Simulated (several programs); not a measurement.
# What each method gives for NiSSe (Janus 1T monolayer)

A free-standing Janus 1T monolayer of NiSSe, relaxed with r2SCAN in the unnamed code, was computed with several methods. The sheet's in-plane cell has a = 3.403 Å, b = 3.403 Å (γ = 120.0°), and its outermost atoms lie 2.43 Å apart along the normal. Around Ni lie 3 S at 2.27 Å and 3 Se at 2.35 Å; around S lie 3 Ni at 2.27 Å; around Se lie 3 Ni at 2.35 Å. All values are calculated for a non-magnetic cell, which may be hypothetical.

```xyz
3
Lattice="3.4028 0.0000 0.0000 -1.7014 2.9469 0.0000 0.0000 0.0000 29.4949" Properties=species:S:1:pos:R:3 pbc="T T F"
Ni    0.0000    0.0000    9.0486
S     0.0000    1.9646   10.1931
Se    1.7014    0.9823    7.7583
```
The sheet repeats along a and b alone.

Gaps and times are for a single point on this cell. Times are rough, from shared hosts (Arm Neoverse N1; Arm Neoverse V1), and each method has its own mesh and cell size. A dagger marks a closed or tiny gap in a crystal that DFT finds insulating: a failure of the method or a wrong SCF state. PM6 (MOPAC), PM7 (MOPAC), GFN1-xTB (tblite), GFN2-xTB (tblite) treat a cluster of cells at its zone centre, which samples few k points: where these miss a band edge, the gap comes out too large for that reason alone. Gaps from k meshes are read at a limited set of points (mesh, symmetry points, PBE's band edges), so each method's own least gap may be somewhat smaller. xTB and the PM methods were fitted mostly to molecules, and can miss a solid's gap by electronvolts. Minimal bases can be far off for gaps. The open d shell was run without spin, which may not be the ground state of these methods, hybrids least of all. GLLB-SC's gap includes the derivative discontinuity. d marks a direct gap, i an indirect one (no mark: not told apart), a dash a value that wasn't computed or didn't pass its checks.

```csv
method,kind,gap (eV),atoms computed,processor time
GFN1-xTB (tblite),tight binding,0.46,cluster,–
GFN2-xTB (tblite),tight binding,0.04†,cluster,–
"light PBE (260 eV, its own mesh)",light plane-wave,0.18 i,3,5 s
PM6 (MOPAC),semi-empirical,4.73,cluster,–
PBE/single zeta (GPAW),small basis,0.86 i,3,–
PBE,semilocal,0.26 i,3,–
LDA,semilocal,0.20 i,3,–
PM7 (MOPAC),semi-empirical,3.46,cluster,–
r2SCAN,semilocal,0.39 i,3,–
GLLB-SC (GPAW),model potential,0.32,3,–
PBE+SOC,semilocal,0.13 i,3,–
HSE06,hybrid,0.76 i,3,–
PBE0,hybrid,1.40 i,3,–
r2SCANh,hybrid,0.82 i,3,–
r2SCAN0,hybrid,1.50 i,3,–
```

Only the rows marked +SOC include spin-orbit coupling.
